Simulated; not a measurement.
# CuPdS2 (NaFeO2 type): one cell under locks on the spin (series 3), part 3 of 4

Aim: hold or release the moments of CuPdS2 (NaFeO2 type) in several ways at one fixed cell, and compare the energies. Cell and atoms stay fixed. This structure was made by substitution into a known type, so it needn't be the compound's stable form.

DFT LDA+U (U = 2 eV, J = 0.7 eV on Cu d, Pd d), plane waves, PAW. The steps go on from the part before.

### Step 5. Antiferromagnetic start, free

File input.yaml:

```yaml
crystal:
  lattice:
    - [1.81807353, 1.04966524, 6.60030067]
    - [-1.81807353, 1.04966524, 6.60030067]
    - [0.0, -2.09933048, 6.60030067]
  atoms:
    - { symbol: Cu, position: [0.5, 0.5, 0.5], spin: 1.0 }
    - { symbol: Pd, position: [0.0, 0.0, 0.0], spin: -2.0 }
    - { symbol: S, position: [0.2667, 0.2667, 0.2667] }
    - { symbol: S, position: [0.7333, 0.7333, 0.7333] }
basis:
  ecutwfc: 420
  ecutrho_ratio: 4
kpoints:
  mp_grid: { grid: [6, 6, 6] }
hamiltonian:
  xc: lda
  hubbard:
    sites:
      - { site: 0, l: d, u: 2.0, j: 0.7, starting_ns: [{ spin: up, occupation_matrix: s0up }, { spin: down, occupation_matrix: s0down }] }
      - { site: 1, l: d, u: 2.0, j: 0.7, starting_ns: [{ spin: up, occupation_matrix: s1up }, { spin: down, occupation_matrix: s1down }] }
    occupation_matrices:
      s0up:
        matrix:
          - [0.97, 0.0, 0.0, 0.0, 0.0]
          - [0.0, 0.97, 0.0, 0.0, 0.0]
          - [0.0, 0.0, 0.97, 0.0, 0.0]
          - [0.0, 0.0, 0.0, 0.97, 0.0]
          - [0.0, 0.0, 0.0, 0.0, 0.97]
      s0down:
        matrix:
          - [0.97, 0.0, 0.0, 0.0, 0.0]
          - [0.0, 0.19396, 0.0, 0.0, 0.36742]
          - [0.0, 0.0, 0.97, 0.0, 0.0]
          - [0.0, 0.0, 0.0, 0.97, 0.0]
          - [0.0, 0.36742, 0.0, 0.0, 0.79604]
      s1up:
        matrix:
          - [0.97, 0.0, 0.0, 0.0, 0.0]
          - [0.0, 0.35038, 0.0, 0.0, 0.45245]
          - [0.0, 0.0, 0.35038, 0.45245, 0.0]
          - [0.0, 0.0, 0.45245, 0.63962, 0.0]
          - [0.0, 0.45245, 0.0, 0.0, 0.63962]
      s1down:
        matrix:
          - [0.97, 0.0, 0.0, 0.0, 0.0]
          - [0.0, 0.97, 0.0, 0.0, 0.0]
          - [0.0, 0.0, 0.97, 0.0, 0.0]
          - [0.0, 0.0, 0.0, 0.97, 0.0]
          - [0.0, 0.0, 0.0, 0.0, 0.97]
    ns_hold: { iters: 8 }
scf:
  occupations: { method: gaussian, width: 0.05 }
  lower_state_search: "off"
  max_iter: 150
output:
  forces: true
  stress: true
  eigenvalues: true
  populations: true
  hubbard: { sites: [{ site: 0, l: d }, { site: 1, l: d }] }
  write_density: true
  write_potential: true
  elf: true
  volumetric_format: npy
magnetization:
  spin_polarized: true
```

The typed matrices put 0.97 on the chosen orbitals and 0.02 on the others, and are held for 8 cycles.

Command:

```console
$ dft run input.yaml --threads 2 --pin off --max-ram 3072MiB --backend cpu --events-out ev --progress --plain --runs-dir out
```

Output:

```text
Warning: crystal.symmetry: narrowed to the stabiliser of the occupation matrices — unitary ops 12 → 4; lowered by the specified shell (site 0, l: d); largest admitted image defect 4.4e-16, smallest excluded 5.8e-1 — at a splitting's scale: the group the occupation matrices' own texture admits
Warning: RAYON_NUM_THREADS=2 ignored (pool sized by the plan → 2); use --threads N
basis.fft_grid_basis auto: the FFT boxes are laid along the combinations [[1, -1, 0], [0, 1, 0], [0, -1, 1]] of the cell's own vectors, 3.636, 6.926 and 3.636 Å long. The dense box has 25×48×25 points. Along the cell's own vectors, as sized, it would have 48×48×48, 3.69 times as many. Of the 12 symmetry operations that the crystal satisfies within crystal.symmetry.tolerance (time reversal apart; of a slab, those that keep its plane) the dense box along the cell's own vectors carries 12, and the one as laid loses 8 of those. basis.fft_grid_basis: typed keeps the cell's own vectors: state it where this run's energies or levels are differenced outside the engine with another run's, or held beside a run that keeps those vectors. Those combinations have planes normal to reciprocal vector 3, as the cell's own vectors have. Each planar average written beside output.write_density, output.write_potential has a row for each plane of the box: 25. The volumetric files lie along those combinations, not along the cell's own vectors: a cube or XSF file states them, and fields.json those of NumPy files.
Cu: projections on atomic orbitals take those of the free atom [Ne] 3s2 3p6 3d10 4s1, of charge +0.00 (hamiltonian.pseudopotentials.projection_atoms); the dataset's partial waves leave at most 2.0e-6 of an orbital's norm unspanned inside its sphere
Pd: projections on atomic orbitals take those of the free atom [Ar 3d10] 4s2 4p6 4d10, of charge +0.00 (hamiltonian.pseudopotentials.projection_atoms); the dataset's partial waves leave at most 1.0e-5 of an orbital's norm unspanned inside its sphere
S: projections on atomic orbitals take those of the free atom [Ne] 3s2 3p4, of charge +0.00 (hamiltonian.pseudopotentials.projection_atoms); the dataset's partial waves leave at most 1.6e-7 of an orbital's norm unspanned inside its sphere
[... 8 set-up lines as earlier in the session ...]
Crystal: 4 atoms, lattice volume = 75.575 Å³
Basis set: ecut = 420 eV, 1457 PW (Γ), FFT grids on a1−a2, a2, −a2+a3
Bands: 32, of which v1, the nominal top of the filled ones, is band 25 counted from 1 (24 counted from 0)
Symmetry: 4 space group operations
k-points: 68 of 216
[... 11 set-up lines as earlier in the session ...]
Starting moments: Σ|m| = 3 μB on 2 of 4 sites
[... 2 set-up lines as earlier in the session ...]
SCF iter   1: F=—  HF=-15146.388232 eV  |F-HF|=—  |Δ(HF+E_count)|=         —  Δρ=1.61e-1 (↑1.05e-1 ↓1.61e-1)  dr2=9.80e1  dr2_m=2.48e0  M=-1.186 μB ∫|m|=1.571 μB  β_m=0.30  ethr=3.10e-3  ⟨swp⟩=5.7  Hψ=17139  notcnv=0  defer=1
preconditioner: auto → Resta (q_TF=auto, 2.538 Å⁻¹)  ε∞=8.1  [insulator: Δε(μ)=0.076 eV  Ē_g=9.209 eV  σ=0.050 eV  W_gap=0.63  n_scr=22 (ndim 8)  ℏωp=24.5 eV  f_vac=0.007  D(μ)=6.28/eV (n_scr^D=68)  ε∞_Penn≈8.1]
spin=Collinear: Resta preconditioning applied to the charge; magnetization (m = ρ↑ − ρ↓) channel mixes plain (no charge-response kernel on spin).
SCF iter   2: F=—  HF=-15136.756706 eV  |F-HF|=—  |Δ(HF+E_count)|=    9.63e0  Δρ=6.79e-2 (↑6.79e-2 ↓4.04e-2)  dr2=3.41e0  dr2_m=8.89e-1  M=-0.419 μB ∫|m|=1.435 μB  β_m=0.30  ethr=3.10e-3  ⟨swp⟩=4.0  Hψ=11883  notcnv=0  defer=258
preconditioner: auto → Kerker (q_TF=auto, 2.538 Å⁻¹)  [metal: Δε(μ)=0.007 eV  Ē_g=9.044 eV  σ=0.050 eV  W_gap=0.08  n_scr=22 (ndim 8)  ℏωp=24.5 eV  f_vac=0.012  D(μ)=1.69/eV (n_scr^D=4)]
spin=Collinear: Kerker preconditioning applied to the charge; magnetization (m = ρ↑ − ρ↓) channel mixes plain (no charge-response kernel on spin).
SCF iter   3: F=—  HF=-15136.764852 eV  |F-HF|=—  |Δ(HF+E_count)|=   8.15e-3  Δρ=5.67e-2 (↑3.34e-2 ↓5.67e-2)  dr2=1.56e0  dr2_m=1.11e0  M=-0.827 μB ∫|m|=1.046 μB  β_m=0.30  ethr=3.10e-3  ⟨swp⟩=2.0  Hψ=7701  notcnv=0  defer=304
SCF iter   4: F=—  HF=-15136.633849 eV  |F-HF|=—  |Δ(HF+E_count)|=   1.31e-1  Δρ=2.98e-2 (↑2.98e-2 ↓2.78e-2)  dr2=2.95e-1  dr2_m=4.87e-1  M=-0.762 μB ∫|m|=1.056 μB  β_m=0.30  ethr=3.10e-3  ⟨swp⟩=2.0  Hψ=6581  notcnv=0  defer=312
SCF iter   5: F=—  HF=-15136.662629 eV  |F-HF|=—  |Δ(HF+E_count)|=   2.88e-2  Δρ=2.58e-2 (↑2.58e-2 ↓1.45e-2)  dr2=4.56e-1  dr2_m=1.75e-1  M=-0.587 μB ∫|m|=1.109 μB  β_m=0.30  ethr=6.01e-4  ⟨swp⟩=2.4  Hψ=7505  notcnv=0  defer=312
SCF iter   6: F=—  HF=-15136.648417 eV  |F-HF|=—  |Δ(HF+E_count)|=   1.42e-2  Δρ=1.83e-2 (↑1.37e-2 ↓1.83e-2)  dr2=2.53e-2  dr2_m=1.75e-1  M=-0.728 μB ∫|m|=1.003 μB  β_m=0.30  ethr=6.01e-4  ⟨swp⟩=2.0  Hψ=7182  notcnv=0  defer=310
SCF iter   7: F=—  HF=-15136.658294 eV  |F-HF|=—  |Δ(HF+E_count)|=   9.88e-3  Δρ=1.17e-2 (↑1.08e-2 ↓1.17e-2)  dr2=2.63e-3  dr2_m=8.78e-2  M=-0.727 μB ∫|m|=1.003 μB  β_m=0.30  ethr=5.16e-5  ⟨swp⟩=2.0  Hψ=6008  notcnv=0  defer=310
Mixer restart at iter 7: flushing history
spin-set hold released at iteration 7 (site moments contracting): the magnetisation degrees of freedom join the quasi-Newton model from the next iteration; the mixer history was flushed
SCF iter   8: F=—  HF=-15136.665636 eV  |F-HF|=—  |Δ(HF+E_count)|=   7.34e-3  Δρ=9.13e-3 (↑7.94e-3 ↓9.13e-3)  dr2=3.19e-3  dr2_m=5.02e-2  M=-0.727 μB ∫|m|=0.987 μB  β_m=0.65  ethr=5.37e-6  ⟨swp⟩=1.6  Hψ=5586  notcnv=0  defer=310
SCF iter   9: F=—  HF=-15136.678117 eV  |F-HF|=—  |Δ(HF+E_count)|=   1.25e-2  Δρ=5.24e-3 (↑2.32e-3 ↓5.24e-3)  dr2=2.81e-2  dr2_m=1.83e-3  M=-0.700 μB ∫|m|=0.964 μB  β_m=0.65  ethr=5.37e-6  ⟨swp⟩=2.0  Hψ=8043  notcnv=0  defer=310
[... 6 lines left out ...]
SCF iter  15: F=—  HF=-15138.048801 eV  |F-HF|=—  |Δ(HF+E_count)|=   3.95e-3  Δρ=1.53e-3 (↑1.53e-3 ↓1.47e-3)  dr2=2.72e-4  dr2_m=1.52e-3  M=-0.063 μB ∫|m|=0.070 μB  β_m=0.72  ethr=5.37e-6  ⟨swp⟩=2.0  Hψ=8175  notcnv=0  defer=306
SCF iter  16: F=—  HF=-15138.049859 eV  |F-HF|=—  |Δ(HF+E_count)|=   1.06e-3  Δρ=4.31e-4 (↑4.24e-4 ↓4.31e-4)  dr2=1.59e-5  dr2_m=1.22e-4  M=-0.024 μB ∫|m|=0.025 μB  β_m=0.86  ethr=5.55e-7  ⟨swp⟩=2.0  Hψ=6686  notcnv=0  defer=306
SCF iter  17: F=—  HF=-15138.049971 eV  |F-HF|=—  |Δ(HF+E_count)|=   1.11e-4  Δρ=9.93e-5 (↑9.93e-5 ↓8.99e-5)  dr2=1.15e-5  dr2_m=3.72e-6  M=-0.004 μB ∫|m|=0.004 μB  β_m=0.93  ethr=3.24e-8  ⟨swp⟩=2.0  Hψ=7251  notcnv=0  defer=306
SCF iter  18: F=—  HF=-15138.049973 eV  |F-HF|=—  |Δ(HF+E_count)|=   2.75e-6  Δρ=6.02e-5 (↑4.38e-5 ↓6.02e-5)  dr2=3.52e-6  dr2_m=1.12e-6  M=-0.003 μB ∫|m|=0.003 μB  β_m=0.85  ethr=2.34e-8  ⟨swp⟩=1.0  Hψ=4048  notcnv=0  defer=306
SCF iter  19: F=—  HF=-15138.049974 eV  |F-HF|=—  |Δ(HF+E_count)|=   7.99e-7  Δρ=9.64e-6 (↑9.20e-6 ↓9.64e-6)  dr2=1.57e-7  dr2_m=1.62e-8  M=-0.000 μB ∫|m|=0.000 μB  β_m=0.92  ethr=7.19e-9  ⟨swp⟩=2.2  Hψ=5582  notcnv=0  defer=306
iter 20 did not close the SCF: its close was put off for a magnetic moment that had not settled (scf_convergence_deferred on its scf_iter line)
SCF iter  20: F=-15138.049974 eV  HF=-15138.049974 eV  |F-HF|=2.78e-8  |Δ(HF+E_count)|=   9.65e-9  Δρ=3.75e-6 (↑2.33e-6 ↓3.75e-6)  dr2=3.85e-8  dr2_m=1.83e-9  M=-0.000 μB ∫|m|=0.000 μB  β_m=0.96  ethr=2.04e-10  ⟨swp⟩=13.7  Hψ=27779  notcnv=0
iter 21 did not close the SCF: its close was put off for a magnetic moment that had not settled (scf_convergence_deferred on its scf_iter line)
SCF iter  21: F=-15138.049974 eV  HF=-15138.049974 eV  |F-HF|=7.76e-9  |Δ(HF+E_count)|=   6.66e-9  Δρ=1.86e-6 (↑1.86e-6 ↓1.56e-6)  dr2=1.10e-8  dr2_m=1.99e-10  M=0.000 μB ∫|m|=0.000 μB  β_m=0.98  ethr=7.86e-11  ⟨swp⟩=5.3  Hψ=21972  notcnv=0
SCF iter  22: F=-15138.049974 eV  HF=-15138.049974 eV  |F-HF|=3.56e-9  |Δ(HF+E_count)|=  5.09e-11  Δρ=8.86e-7 (↑8.82e-7 ↓8.86e-7)  dr2=3.43e-9  dr2_m=2.45e-11  M=0.000 μB ∫|m|=0.000 μB  ethr=2.24e-11  ⟨swp⟩=5.0  Hψ=19359  notcnv=0
WARN: the starting moments were not kept: the SCF closed with an absolute magnetisation of 1.0e-5 μB, where they sum to 3 μB in size (2 sites). That is at most 0.1 of that sum. Measured as dr2_m measures the in/out step, that magnetisation stands 3.0e-11 eV from none, at or under the dr2_threshold of 1.0e-7 eV: it is no larger than a step whose dr2_m would equal this threshold. The system may hold no moment; this SCF shows only that its start led to no more than that. To try another start: raise the starting moments (crystal.atoms[].spin, magnetization.per_species, magnetization.initial_magnetization, or on a non-collinear deck that types none of these the spinor_matrix: blocks that start its atoms; where the total moment is fixed, keep their sum and leave initial_magnetization as it is; typed ones take the place of any that the run laid by itself, positive ones on a crystal's lanthanoids without a Hubbard term where scf.initial_density.shell_occupations: [] is typed) or, if the notice of its spin-set hold's release reads "site moments contracting" or "site moments show no strong build", lengthen the hold (scf.mixing.spin_hold: { on: { confirm: 4 } }). Each may lead to a state that holds a moment. A second SCF, from the converged charge density, with the starting moments and any scf.initial_density.shell_occupations laid on it anew, would have followed, and was not run: the deck does not ask for one (magnetization.retry_lost_moments is false, the default). To let it run, set magnetization.retry_lost_moments: true and run the deck again, where that key's refused combinations let it; where memory then withholds it, that run's warning says so.
WARN: hamiltonian.hubbard: on 2 of 4 specified blocks the occupation matrix of this SCF's result fails the test of the specified filling. At site 0 ↓ (sites count from 0 in the list of atoms of the cell that this SCF solves) the least filled combination of the orbitals specified full has occupation 0.968, and the fullest combination of the orbitals specified empty has occupation 0.968; the filling counts as kept where the first is at least 0.75 and exceeds the second by more than 0.25. The same holds at site 1 ↑. The state of this SCF's result may not hold the specified filling, though these bounds can also misjudge a state that does. This warning does not say which state is lower in energy, or whether the specified filling is a self-consistent state at all; see hamiltonian.hubbard.sites[].starting_ns, Limitations, and scf.initial_density.shell_occupations in the input reference
SCF 1 converged in 22 iterations: F = -15138.049974 eV  dr2 = 3.43e-9
SCF converged after 22 iterations
Magnetization: 0.0000 μB (24.5000 up, 24.5000 down)
Absolute magnetization: 0.0000 μB (∫|ρ↑−ρ↓|, with the PAW one-centre terms)
Spin contamination: 0.0000 ħ² per cell (⟨S²⟩ above its minimum at these occupations)
Per-site moments (μB) at R_I (Å): [(7.424232926197263e-7, 1.190586763552945), (5.082826051274837e-6, 1.022800808534514), (1.6752177348251626e-6, 1.0228008085345142), (1.6752177347308239e-6, 1.022800808534514)]
Free energy (F): -15138.049974 eV
Harris-Foulkes:  -15138.049974 eV  (|F-HF|=3.56e-9)
Internal energy: -15138.046206 eV  (E = F + TS)
E sigma→0 (E₀):  -15138.048090 eV
Entropy (-TS):   -0.003768 eV (-0.942 meV/atom)
Fermi energy:    8.949114 eV
--- Per-component energies (eV) ---
  E_band       = -800.281258
  E_kinetic    = 1018.869870
  E_local      = -8271.279459  (includes V_loc(G=0)·N_el)
  E_nonlocal   = 692.174083
  E_hartree    = 3542.228569
  E_xc         = -441.909923
  E_vxc        = -492.767941  (∫ρ·V_xc dr)
  E_hubbard    = 0.622746  (on-site DFT+U / exact-exchange correction)
  E_vhub       = -10.982656  (the Hubbard potential's part of the band-sum identity)
  E_paw        = -6367.373156  (= ΣΔE_a)
  E_vpaw       = -820.751248  (= ΣTr[D̂ρ^β])
  E_aug_tail   = 0.000414  (compensation charges beyond the density's cutoff)
  E_ewald      = -5312.816139
  E_core_change = 1.436789  (= ΣΔE_core)
  E_smearing   = -0.003768  (= −TS)
  E_closure    = 0.000000  (closes the sum)
  Σ components = -15138.049974   (vs F -15138.049974, Δ=0.00e0)
--- DFT+U+J on-site energies (Liechtenstein; fll double counting; per corrected site; eV) ---
  site 0 (l=d): U=2.0000  J=0.7000  Tr N=9.8474  E_int=73.697055  E_dc=73.600376  E_U=0.096679
  site 1 (l=d): U=2.0000  J=0.7000  Tr N=8.9651  E_int=61.007088  E_dc=60.481020  E_U=0.526068
--- Specified on-site occupations, and those of the state reported ---
  electrons in the specified blocks: 16.5500 specified, 18.8125 found
  site 0 (l=d) ↓: largest change of an orbital's occupation 0.9482; electrons 3.9000 specified, 4.9237 found; spectral distance 0.9492
  site 1 (l=d) ↑: largest change of an orbital's occupation 0.7434; electrons 2.9500 specified, 4.4826 found; spectral distance 1.0516
  site 1 (l=d) ↓: largest change of an orbital's occupation 0.2066; electrons 4.8500 specified, 4.4826 found; spectral distance 0.2934
  site 0 (l=d) ↑: largest change of an orbital's occupation 0.0268; electrons 4.8500 specified, 4.9237 found; spectral distance 0.0448
--- Forces (eV/Å), atoms counted from 1 ---
  atom   1  Cu     0.00000000     0.00000000     0.00000000
  atom   2  Pd     0.00000000     0.00000000     0.00000000
  atom   3  S      0.00000000    -0.00000012    -0.34723210
  atom   4  S      0.00000000     0.00000012     0.34723210
  max |Σ_I F_I| component: 5.55e-17 eV/Å
--- Stress (GPa, compression-positive) ---
      -13.695012       0.000000       0.000000
        0.000000     -13.695008      -0.000001
        0.000000      -0.000001     -16.706214
  P = ⅓ Tr σ = -14.6987 GPa (-146.987 kbar)
--- Band table (eV; the first three rows and the last of 136) ---
  k-point 0 ↑: bands = ["-101.3107", "-75.7245", "-59.1977", "-59.1488", "-59.1488", "-41.5115", "-41.5115", "-41.4762", "-4.9762", "-3.5837", "2.6239", "3.6711", "3.6711", "5.4348", "5.4348", "6.0730", "6.8539", "6.8539", "6.9944", "7.0091", "7.0091", "7.2835", "7.9232", "7.9232", "10.2122", "10.3482", "10.3482", "13.5574", "16.1440", "16.1440", "16.4361", "18.3942"]
  k-point 1 ↑: bands = ["-101.3107", "-75.7243", "-59.1977", "-59.1490", "-59.1489", "-41.5148", "-41.5124", "-41.4758", "-4.7209", "-3.5704", "2.9698", "3.5812", "3.8167", "5.0196", "5.2850", "6.0608", "6.4847", "6.8257", "6.9129", "6.9762", "7.0074", "7.2064", "7.9872", "8.0100", "8.9516", "10.0226", "11.2887", "14.4279", "15.5357", "16.9382", "16.9465", "17.1238"]
  k-point 2 ↑: bands = ["-101.3107", "-75.7240", "-59.1977", "-59.1493", "-59.1490", "-41.5213", "-41.5140", "-41.4749", "-4.1211", "-3.5464", "3.2420", "3.8677", "4.0045", "4.1080", "5.3447", "5.7440", "6.1558", "6.5783", "6.7733", "6.8588", "7.1259", "7.1542", "7.4620", "7.7773", "8.8207", "9.7520", "12.0931", "13.6788", "14.2651", "15.5805", "17.4953", "17.6193"]
  k-point 67 ↓: bands = ["-101.3106", "-75.7245", "-59.1977", "-59.1488", "-59.1488", "-41.5115", "-41.5115", "-41.4762", "-4.8766", "-3.7648", "3.3808", "3.6887", "3.6887", "5.0502", "5.4444", "5.4444", "6.6319", "6.6319", "6.8997", "6.9911", "6.9911", "7.0013", "8.2933", "8.2934", "10.1275", "10.1275", "11.9747", "13.7112", "14.1669", "17.0383", "17.0383", "18.2620"]
Occupation matrices written to <dir>
--- Löwdin populations: 4 sites ---
  site symbol       q [e]    m [muB]
     0     Cu     18.5843     0.0000
     1     Pd     16.9695     0.0000
     2      S      6.5672     0.0000
     3      S      6.5672     0.0000
  spilling = 0.006361 (of n_electrons = 49.000000)
--- Occupation matrices: 2 shells (run DFT+U table (all-electron-ortho-atomic); ε = 5.99e-4) ---
  Cu0 d_3D: site group D3d (-3m)
  Cu0 d_3D up     Tr n = 4.9237  λ = 0.968 0.968 0.994 0.997 0.997  [2× xz 0.41 Eg(1.00) | z2 1.00 A1g(1.00) | 2× xy 0.41 Eg(1.00)]
  Cu0 d_3D dn     Tr n = 4.9237  λ = 0.968 0.968 0.994 0.997 0.997  [2× xz 0.41 Eg(1.00) | z2 1.00 A1g(1.00) | 2× xy 0.41 Eg(1.00)]
  specified occupation → Cu0 d_3D up: matrix, ‖Δ‖_F = 0.0448, Tr Δ = -0.0737, displaced = 0.0405, d_λ = 0.0448; orbital distance = 0.0000
  specified occupation → Cu0 d_3D dn: matrix, ‖Δ‖_F = 0.9492, Tr Δ = -1.0237, displaced = 0.5137, d_λ = 0.9492; orbital distance = 0.7071
  Pd1 d_4D: site group D3d (-3m)
  Pd1 d_4D up     Tr n = 4.4826  λ = 0.763 0.763 0.985 0.985 0.985  [2× yz 0.33 (Eg 1.00) Eg(1.00) | z2 1.00 (T2g 1.00) A1g(1.00) | 2× x2-y2 0.33 (T2g 1.00) Eg(1.00)]
  Pd1 d_4D dn     Tr n = 4.4826  λ = 0.763 0.763 0.985 0.985 0.985  [2× yz 0.33 (Eg 1.00) Eg(1.00) | z2 1.00 (T2g 1.00) A1g(1.00) | 2× x2-y2 0.33 (T2g 1.00) Eg(1.00)]
  specified occupation → Pd1 d_4D up: matrix, ‖Δ‖_F = 1.0516, Tr Δ = -1.5326, displaced = 0.7663, d_λ = 1.0516; orbital distance = 0.0008
  specified occupation → Pd1 d_4D dn: matrix, ‖Δ‖_F = 0.2934, Tr Δ = +0.3674, displaced = 0.2295, d_λ = 0.2934; orbital distance = 0.0000
  Tr n, λ and their labels are of the run-group-symmetrised matrices; stabiliser: 24 of 24 elements of G0×{1,Θ} (closed), max defect 4.5e-6 at τ = 1.3e-4
```

Run time: 46 s. Hardware: 2 threads of Arm Neoverse N1, shared host; peak memory 0.61 GiB.

Result: no gap, pressure -14.7 GPa, no moment over 0.05 μB in any sphere, largest force component 0.35 eV/Å, 4 symmetry operations imposed. The program reports that the typed filling wasn't kept.

The shells' filling, with natural orbitals sorted by occupation:

```
         shell  channel  electrons  over 0.8  0.2 to 0.8  under 0.2
Cu 3d (atom 1)       up       4.92         5           0          0
Cu 3d (atom 1)     down       4.92         5           0          0
Pd 4d (atom 2)       up       4.48         3           2          0
Pd 4d (atom 2)     down       4.48         3           2          0
```

Axes a, b and c in the maps are those of this run's conventional cell (a, b, c = 3.636, 3.636, 19.801 Å).

Density in a lattice plane of the grid's cell (edges 3.64 and 19.80 Å, at 0.000 of the third edge), which holds Cu and Pd and S.

Values in e/Å³, 12 rows by 6 columns:
```
 0.08  0.10  0.21  0.34  0.22  0.10
 0.04  0.06  0.13  0.24  0.15  0.06
 0.75  0.98  0.21  0.08  0.22  0.98
 0.17  0.17  0.30  0.55  0.30  0.17
 0.06  0.08  0.22  0.35  0.22  0.08
58.47  3.82  0.15  0.03  0.15  3.82
 0.06  0.08  0.22  0.35  0.22  0.08
 0.17  0.17  0.30  0.55  0.30  0.17
 0.75  0.98  0.22  0.08  0.21  0.98
 0.04  0.06  0.15  0.24  0.13  0.06
 0.08  0.10  0.22  0.34  0.21  0.10
13.89  5.68  0.30  0.14  0.30  5.68
```
Columns run along the first of these edges and rows up along the second, over one cell in 6 and 12 even steps from the bottom left corner. Atoms in the plane (fractional): Cu at (0.00, 0.50), Pd at (0.00, 0.00), S at (0.00, 0.27), S at (0.00, 0.73).

ELF in the same plane.

Ten even steps from ' ' (0.03) to '@' (0.90):
```
--..==##==..
    ==**==  
            
**--..  ..--
--@@++  ++@@
##%%::..::%%
    ..::..  
    **%%**  
..  ..==..  
@@::      ::
..  ..==..  
    **%%**  
    ..::..  
##%%::..::%%
--@@++  ++@@
**--..  ..--
            
    ==**==  
--..==##==..
::**..  ..**
```
Columns run along the first of these edges and rows up along the second, over one cell in 6 and 20 even steps from the bottom left corner. Atoms in the plane (fractional): Cu at (0.00, 0.50), Pd at (0.00, 0.00), S at (0.00, 0.27), S at (0.00, 0.73).

Both are smooth fields of the valence electrons: close to the nuclei they are not physical.

Maxima of ELF outside the ion cores: 0.88 beside S, off the lines to its neighbours, 0.8 Å from S; 0.88 in the shell around S, 0.8 Å from S.

(Continued in part 4 of 4.)
